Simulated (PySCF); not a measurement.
# C6H8NS+: runs on many settings

Which settings matter for C6H8NS+ (`Cc1cc(S)cc[nH+]1`), and how do bad ones show?

Programs: PySCF 2.14.0, with density-fitted response routines of our own. Each step states its level of theory. These are calculated values for one molecule in the gas phase, unless marked as measured. Atoms count from 0, in the outputs and in this text.

## Step 1: Starting geometry

16 atoms, charge 1, multiplicity 1; geometry from: GFN2-xTB.

Bonds of the start (Å): C0–C1 1.48, C1–C2 1.38, C2–C3 1.40, C3–S4 1.72, C3–C5 1.41, C5–C6 1.36, C6–N7 1.35, N7–C1 1.35, C0–H8 1.09, C0–H9 1.09, C0–H10 1.09, C2–H11 1.08, S4–H12 1.34, C5–H13 1.08, C6–H14 1.08, N7–H15 1.02.

## Step 2: TDDFT and polarisability: PBE0/def2-SVPD

The job: settings as JSON, then the geometry in Å.

```
{"job": {"kind": "uv", "xc": "PBE0", "basis": "def2-SVPD", "nstates": 12, "ntriplets": 5, "tda": false, "scf": {"level_shift": 0.2}}, "charge": 1, "multiplicity": 1}
C     -2.131346    -0.891727     0.011675
C     -0.812357    -0.214681    -0.010940
C      0.388048    -0.892254    -0.016117
C      1.603354    -0.192112    -0.009395
S      3.145220    -0.959110    -0.005018
C      1.555713     1.219395    -0.006100
C      0.346196     1.849060    -0.005976
N     -0.796615     1.135470    -0.006819
H     -2.836676    -0.402313    -0.657478
H     -2.041543    -1.935571    -0.273193
H     -2.551268    -0.854520     1.018223
H      0.379795    -1.970994    -0.023088
H      2.700097    -2.220673    -0.012664
H      2.470671     1.788419    -0.004517
H      0.259201     2.924435    -0.006409
H     -1.686089     1.626119    -0.003594
```

With the program's defaults for keys left out, this is: TDDFT PBE0/def2-SVPD, vertical, gas phase, core orbitals frozen in the response.

The run is started by

```console
$ OMP_NUM_THREADS=1 python probes_run.py task.json out
```

The driver reads the jobs from task.json and runs them one after another.

Log:

```text
final grid: 132968 points
cycle   1  E = -685.3166497217  dE =  1.669e+00  |g| = 4.434e-01  |ddm| = 8.018e+00
cycle   2  E = -685.3587183271  dE = -4.207e-02  |g| = 3.442e-01  |ddm| = 2.137e+00
cycle   3  E = -685.3859504362  dE = -2.723e-02  |g| = 6.012e-02  |ddm| = 8.550e-01
cycle   4  E = -685.3870696955  dE = -1.119e-03  |g| = 2.367e-02  |ddm| = 3.231e-01
cycle   5  E = -685.3871939684  dE = -1.243e-04  |g| = 6.544e-03  |ddm| = 7.847e-02
cycle   6  E = -685.3872051096  dE = -1.114e-05  |g| = 2.279e-03  |ddm| = 2.968e-02
cycle   7  E = -685.3872065546  dE = -1.445e-06  |g| = 7.706e-04  |ddm| = 8.915e-03
cycle   8  E = -685.3872067709  dE = -2.163e-07  |g| = 2.258e-04  |ddm| = 2.663e-03
cycle   9  E = -685.3872068006  dE = -2.965e-08  |g| = 9.251e-05  |ddm| = 1.032e-03
cycle  10  E = -685.3872068064  dE = -5.815e-09  |g| = 3.469e-05  |ddm| = 4.629e-04
cycle  11  E = -685.3872068077  dE = -1.297e-09  |g| = 1.872e-05  |ddm| = 2.050e-04
cycle  12  E = -685.3872068081  dE = -3.465e-10  |g| = 7.192e-06  |ddm| = 7.570e-05
level shift removed, Fock matrix diagonalised once more
converged SCF energy = -685.3872068081

Static polarisability (au): isotropic 94.902, principal 55.134 94.937 134.636

Singlet excitations
state   eV       nm        f      main configurations
  1   4.6611    266.0   0.30551   H->L 0.96
  2   4.9414    250.9   0.00571   H->L+1 0.85, H-1->L 0.14
  3   5.6147    220.8   0.16259   H-1->L 0.81, H->L+1 0.14
  4   6.0266    205.7   0.00079   H->L+2 0.89, H->L+3 0.09
  5   6.6114    187.5   0.00411   H-2->L 0.98
  6   6.6668    186.0   0.30461   H-1->L+1 0.81, H-3->L 0.14
  7   7.1739    172.8   0.00000   H->L+3 0.88, H->L+2 0.09
  8   7.4562    166.3   0.01186   H->L+4 0.86
  9   7.5103    165.1   0.00018   H-4->L 0.89
 10   7.6174    162.8   0.00021   H-1->L+2 0.92
 11   7.6272    162.6   0.00078   H-2->L+1 0.94
 12   7.7544    159.9   0.23259   H-3->L 0.81, H-1->L+1 0.11

Triplet excitations (Tamm-Dancoff, eV): 3.3125 4.1769 4.4457 4.5474 5.6077
```

Wall time 1.8 min (1 thread of Arm Neoverse N1, shared host); peak memory 0.95 GiB.

Frontier orbitals and where they lie:

| orbital | eV | atoms |
| --- | --- | --- |
| HOMO−3 | -14.73 | C3 30 %, S4 19 %, N7 17 % |
| HOMO−2 | -14.40 | S4 59 %, C3 13 %, H12 9 % |
| HOMO−1 | -12.73 | C6 20 %, C5 19 %, C1 18 % |
| HOMO | -11.57 | S4 55 %, C3 11 %, C2 9 % |
| LUMO | -6.43 | C3 24 %, N7 16 %, C6 14 % |
| LUMO+1 | -5.50 | C5 20 %, C2 18 %, C1 18 % |
| LUMO+2 | -3.96 | S4 41 %, H12 14 %, H15 6 % |

With each of the 12 states as a Gaussian band of 0.4 eV half-width at 1/e, the curve within the window shown has maxima at 266 nm (ε 13,000), 221 nm (ε 6,700), 186 nm (ε 13,000), 160 nm (ε 9,700) L/(mol cm). Beyond the last state computed it falls off for lack of states. The curve at chosen wavelengths:

nm, ε (L/mol/cm) and a bar:
```
      154       5431 ###########
      160       9744 #######################
      166       6457 ##############
      172       3790 #######
      178       7381 ################
      184      12109 #############################
      190      11135 ###########################
      196       6409 ##############
      202       3420 ######
      208       3689 ######
      214       5506 ###########
      220       6635 ##############
      226       6168 #############
      233       4761 #########
      239       4446 ########
      245       5718 ############
      251       8200 ###################
      257      10794 ##########################
      263      12354 ##############################
      269      12300 ##############################
      275      10792 ##########################
      281       8469 ###################
      287       6025 #############
      293       3934 #######
      299       2384 ###
      305       1354
```

Leading natural transition orbitals of singlet state 1: the hole lies on S4 60 %; C2 10 %; H12 8 %; the particle on C3 27 %; C6 16 %; N7 13 %.

Further results of this job:

| property | computed |
| --- | --- |
| polarisability (Å³) | 14.06 |
| HOMO–LUMO gap (eV) | 5.14 |
| −ε(HOMO) (eV) | 11.57 |

The fields below are evaluated on a grid from the run's orbitals.

Frontier orbitals at PBE0/def2-SVPD, with the share of their density that lies nearest to each atom:

| orbital | energy (eV) | lies on |
| --- | --- | --- |
| HOMO | -11.57 | S4 57 %; C2, C5 about 9 % each; H12 7 % |
| LUMO | -6.43 | C3 27 %; C1, C6 about 14 % each; N7 14 % |

ELF in a plane through or near 14 of the atoms.

Values, 10 rows by 14 columns:
```
0.00 0.00 0.00 0.00 0.00 0.00 0.00 0.00 0.00 0.00 0.00 0.00 0.00 0.00
0.00 0.00 0.00 0.00 0.00 0.01 0.14 0.01 0.00 0.00 0.00 0.00 0.00 0.00
0.00 0.00 0.00 0.00 0.00 0.86 1.00 0.72 0.01 0.04 0.00 0.00 0.00 0.00
0.00 0.00 0.25 0.99 0.70 0.52 0.53 0.63 0.94 0.97 0.04 0.00 0.00 0.00
0.00 0.00 0.01 0.82 0.52 0.17 0.26 0.58 0.75 0.04 0.33 0.31 0.00 0.00
0.00 0.17 0.51 0.30 0.59 0.41 0.56 0.85 0.24 0.51 0.62 0.44 0.01 0.00
0.00 0.55 0.94 0.68 0.59 0.36 0.59 0.77 0.05 0.93 0.94 0.11 0.00 0.00
0.00 0.05 0.24 0.80 1.00 0.34 0.92 0.99 0.02 0.69 0.89 0.04 0.00 0.00
0.00 0.00 0.00 0.17 0.71 0.06 0.00 0.00 0.00 0.00 0.00 0.00 0.00 0.00
0.00 0.00 0.00 0.00 0.00 0.00 0.00 0.00 0.00 0.00 0.00 0.00 0.00 0.00
```
The map spans 11.1 Å across and 10.9 Å up, centred on the molecule. Atoms in the plane (x, y in Å): C0 (2.2, -0.6), C1 (0.8, -0.1), C2 (-0.3, -0.9), C3 (-1.6, -0.4), S4 (-3.0, -1.4), C5 (-1.7, 1.0), C6 (-0.6, 1.8), N7 (0.6, 1.2), H9 (2.3, -1.6), H11 (-0.1, -2.0), H12 (-2.3, -2.6), H13 (-2.7, 1.4), H14 (-0.7, 2.9), H15 (1.4, 1.9).

On the surface of density 0.002 e/bohr³ the electrostatic potential runs from 2.94 V near S4 to 6.52 V near H15.

## Step 3: Spin-spin couplings: BHandHLYP/IGLO-II

Settings changed since step 2:

```diff
@@ -1,2 +1,2 @@
-{"job": {"kind": "uv", "xc": "PBE0", "basis": "def2-SVPD", "nstates": 12, "ntriplets": 5, "tda": false, "scf": {"level_shift": 0.2}}, "charge": 1, "multiplicity": 1}
+{"job": {"kind": "j", "xc": "BHandHLYP", "basis": "IGLO-II", "scf": {"max_cycle": 73}}, "charge": 1, "multiplicity": 3}
 C     -2.131346    -0.891727     0.011675
```

Level: BHandHLYP/IGLO-II.

Log:

```text
NotImplementedError: this response code serves closed shells only; the SCF ended at -685.90934931 Eh with <S^2> = 2.0174
```

Run time: 87 s. Hardware: 1 thread of Arm Neoverse N1, shared host; peak memory 0.94 GiB.

Why it failed: The input makes an open shell, and this response code serves closed shells alone. Cure: restore the closed-shell charge and spin, or use an unrestricted response code.

## Step 4: Shielding tensors: B97-D/pcSseg-0

Settings changed since step 3:

```diff
@@ -1,2 +1,2 @@
-{"job": {"kind": "j", "xc": "BHandHLYP", "basis": "IGLO-II", "scf": {"max_cycle": 73}}, "charge": 1, "multiplicity": 3}
+{"job": {"kind": "nmr", "xc": "B97-D", "basis": "pcSseg-0", "pop": false, "scf": {"damp": 0.9, "max_cycle": 61}, "grid": 0}, "charge": 1, "multiplicity": 1}
 C     -2.131346    -0.891727     0.011675
```

Method: GIAO B97-D/pcSseg-0 NMR shielding, non-relativistic, gas phase.

Log:

```text
damping 0.90 in the first 6 cycles
final grid: 14168 points
cycle   1  E = -684.8315537685  dE =  1.301e+00  |g| = 3.891e-01  |ddm| = 4.572e+00
cycle   2  E = -684.8525711614  dE = -2.102e-02  |g| = 2.852e-01  |ddm| = 1.544e-01
cycle   3  E = -684.8635380807  dE = -1.097e-02  |g| = 2.136e-01  |ddm| = 1.163e-01
cycle   4  E = -684.8694564146  dE = -5.918e-03  |g| = 1.635e-01  |ddm| = 8.913e-02
cycle   5  E = -684.8727735517  dE = -3.317e-03  |g| = 1.279e-01  |ddm| = 6.960e-02
cycle   6  E = -684.8690610965  dE =  3.712e-03  |g| = 1.761e-01  |ddm| = 5.748e-01
cycle   7  E = -684.8425956083  dE =  2.647e-02  |g| = 3.515e-01  |ddm| = 6.969e-01
cycle   8  E = -684.8768645663  dE = -3.427e-02  |g| = 6.999e-02  |ddm| = 4.808e-01
cycle   9  E = -684.8781277759  dE = -1.263e-03  |g| = 1.282e-02  |ddm| = 9.398e-02
cycle  10  E = -684.8781732725  dE = -4.550e-05  |g| = 4.468e-03  |ddm| = 2.190e-02
cycle  11  E = -684.8781785813  dE = -5.309e-06  |g| = 9.898e-04  |ddm| = 7.994e-03
cycle  12  E = -684.8781788526  dE = -2.713e-07  |g| = 4.270e-04  |ddm| = 2.043e-03
cycle  13  E = -684.8781788988  dE = -4.625e-08  |g| = 1.380e-04  |ddm| = 6.940e-04
cycle  14  E = -684.8781789045  dE = -5.639e-09  |g| = 1.658e-05  |ddm| = 2.296e-04
cycle  15  E = -684.8781789045  dE = -6.003e-11  |g| = 1.016e-05  |ddm| = 3.452e-05
converged SCF energy = -684.8781789045

GIAO shielding tensors (ppm)
atom      isotropic    diamagn.    paramagn.     s11        s22        s33       span
  0 C      165.067     241.615     -76.548    147.604    153.482    194.116     46.512
  1 C       36.874     263.098    -226.224    -46.906      5.320    152.208    199.114
  2 C       60.469     260.082    -199.613    -26.231     61.920    145.718    171.949
  3 C       18.730     277.681    -258.951    -62.668    -48.040    166.898    229.566
  4 S      437.651    1051.690    -614.038    264.640    439.185    609.129    344.489
  5 C       63.312     259.727    -196.415    -28.003     43.104    174.835    202.838
  6 C       50.917     254.166    -203.249    -39.943     35.342    157.353    197.296
  7 N       81.696     343.680    -261.983    -40.182     80.500    204.771    244.953
  8 H       30.399      28.129       2.270     25.558     29.257     36.382     10.824
  9 H       30.381      27.951       2.430     25.419     29.833     35.891     10.473
 10 H       29.901      27.218       2.683     25.973     27.456     36.273     10.299
 11 H       26.269      33.161      -6.892     22.448     25.359     30.999      8.550
 12 H       28.552      27.634       0.918     21.930     27.850     35.875     13.945
 13 H       26.001      28.637      -2.636     22.666     26.015     29.322      6.656
 14 H       25.450      28.002      -2.552     21.836     26.663     27.850      6.013
 15 H       25.222      33.300      -8.078     19.545     27.086     29.034      9.489
```

Run time: 21 s. Hardware: 1 thread of Arm Neoverse N1, shared host; peak memory 0.56 GiB.

A normal end doesn't make this result sound: grid level 0 is too coarse.

## Step 5: NMR shieldings: PBE0/pcSseg-1

Settings changed since step 4:

```diff
@@ -1,2 +1,2 @@
-{"job": {"kind": "nmr", "xc": "B97-D", "basis": "pcSseg-0", "pop": false, "scf": {"damp": 0.9, "max_cycle": 61}, "grid": 0}, "charge": 1, "multiplicity": 1}
+{"job": {"kind": "nmr", "xc": "PBE0", "basis": "pcSseg-1", "pop": true, "scf": {"aux": "def2-universal-jkfit", "guess": "atom"}}, "charge": 1, "multiplicity": 1}
 C     -2.131346    -0.891727     0.011675
```

Level: GIAO PBE0/pcSseg-1 NMR shielding, non-relativistic, gas phase.

Log:

```text
final grid: 132968 points
cycle   1  E = -685.3569170859  dE =  3.106e+00  |g| = 1.054e+00  |ddm| = 4.157e+00
cycle   2  E = -685.2487980016  dE =  1.081e-01  |g| = 1.190e+00  |ddm| = 2.065e+00
cycle   3  E = -685.6327537486  dE = -3.840e-01  |g| = 1.568e-01  |ddm| = 1.477e+00
cycle   4  E = -685.6378979099  dE = -5.144e-03  |g| = 7.391e-02  |ddm| = 2.710e-01
cycle   5  E = -685.6391514167  dE = -1.254e-03  |g| = 2.019e-02  |ddm| = 7.953e-02
cycle   6  E = -685.6392467059  dE = -9.529e-05  |g| = 7.976e-03  |ddm| = 2.854e-02
cycle   7  E = -685.6392631536  dE = -1.645e-05  |g| = 2.327e-03  |ddm| = 8.994e-03
cycle   8  E = -685.6392643395  dE = -1.186e-06  |g| = 6.685e-04  |ddm| = 2.208e-03
cycle   9  E = -685.6392644496  dE = -1.101e-07  |g| = 2.615e-04  |ddm| = 8.849e-04
cycle  10  E = -685.6392644681  dE = -1.847e-08  |g| = 6.036e-05  |ddm| = 3.252e-04
cycle  11  E = -685.6392644687  dE = -6.730e-10  |g| = 3.883e-05  |ddm| = 1.106e-04
cycle  12  E = -685.6392644691  dE = -3.372e-10  |g| = 5.960e-06  |ddm| = 3.456e-05
converged SCF energy = -685.6392644691

GIAO shielding tensors (ppm)
atom      isotropic    diamagn.    paramagn.     s11        s22        s33       span
  0 C      164.737     246.160     -81.423    148.016    154.676    191.520     43.504
  1 C       29.149     257.382    -228.233    -60.746     -3.448    151.641    212.387
  2 C       55.325     256.814    -201.489    -39.059     60.039    144.996    184.056
  3 C        7.019     263.421    -256.402    -75.398    -66.881    163.336    238.734
  4 S      429.523    1053.178    -623.655    205.049    424.267    659.253    454.204
  5 C       58.479     253.829    -195.350    -41.788     44.406    172.818    214.606
  6 C       44.041     251.358    -207.318    -52.066     29.347    154.842    206.907
  7 N       69.762     333.016    -263.254    -60.866     70.837    199.316    260.182
  8 H       28.979      27.530       1.449     24.031     27.647     35.260     11.229
  9 H       28.790      28.228       0.562     23.560     28.005     34.805     11.245
 10 H       28.562      27.041       1.521     24.789     25.799     35.097     10.308
 11 H       24.081      34.531     -10.450     19.758     22.525     29.959     10.200
 12 H       26.397      27.823      -1.426     20.026     25.486     33.680     13.654
 13 H       23.895      29.856      -5.961     20.198     23.298     28.190      7.993
 14 H       23.617      27.858      -4.241     19.387     25.321     26.143      6.755
 15 H       22.451      32.233      -9.782     15.968     25.271     26.115     10.148
```

Wall time 44 s (1 thread of Arm Neoverse N1, shared host); peak memory 0.89 GiB.

The references, computed at this level on geometries of the same kind, shield at (ppm): 1H TMS 31.72, 13C TMS 186.9, 15N NH3 267.7, 33S CS2 504. Their shielding less the atom's gives the shift. The references are single molecules in the gas phase, so shifts against H2O, NH3, PH3, H3PO4 or CFCl3 are not on the usual liquid scales and can be off by tens of ppm. Atoms listed in one row are averaged.

| atoms | environment | σ (ppm) | δ (ppm) |
| --- | --- | --- | --- |
| C3 | aromatic carbon bearing sulfur | 7.0 | 179.9 |
| C1 | substituted aromatic carbon next to a ring nitrogen | 29.1 | 157.8 |
| C6 | aromatic CH next to a ring nitrogen | 44.0 | 142.9 |
| C2 | aromatic CH | 55.3 | 131.6 |
| C5 | aromatic CH | 58.5 | 128.4 |
| C0 | methyl carbon on an aromatic ring | 164.7 | 22.2 |
| H15 | hydrogen on a cationic ring nitrogen | 22.45 | 9.27 |
| H14 | hydrogen on an aromatic CH next to a ring nitrogen | 23.62 | 8.10 |
| H13 | hydrogen on an aromatic CH | 23.90 | 7.82 |
| H11 | hydrogen on an aromatic CH | 24.08 | 7.64 |
| H12 | hydrogen on a thiol sulfur | 26.40 | 5.32 |
| H8, H9, H10 | hydrogen on a methyl carbon on an aromatic ring | 28.78 | 2.94 |
| S4 | thiol sulfur | 430 | 74 |
| N7 | cationic ring nitrogen | 69.8 | 198.0 |

The run also stored atomic charges by several schemes (e):

| atoms | Mulliken | IAO | Hirshfeld | ESP fit |
| --- | --- | --- | --- | --- |
| C0 | -0.14 | -0.45 | -0.09 | -0.65 |
| C1 | 0.09 | 0.18 | 0.12 | 0.30 |
| C2 | -0.03 | -0.18 | -0.04 | -0.10 |
| C3 | -0.27 | -0.04 | 0.04 | -0.17 |
| S4 | 0.22 | 0.18 | 0.13 | -0.01 |
| C5 | -0.11 | -0.16 | -0.03 | 0.06 |
| C6 | 0.28 | 0.01 | 0.08 | -0.20 |
| N7 | -0.43 | -0.16 | 0.00 | -0.04 |

Mayer bond orders: C0–C1 1.08, C1–C2 1.40, C2–C3 1.28, C3–S4 1.27, C3–C5 1.27, C5–C6 1.56, C6–N7 1.20, N7–C1 1.18.

Ring of atoms C1, C2, C3, C5, C6, N7: NICS(0) -5.7, NICS(1) -8.3, NICS(1)zz -18.7 ppm (means of both faces).

[end of part 1 of 2]
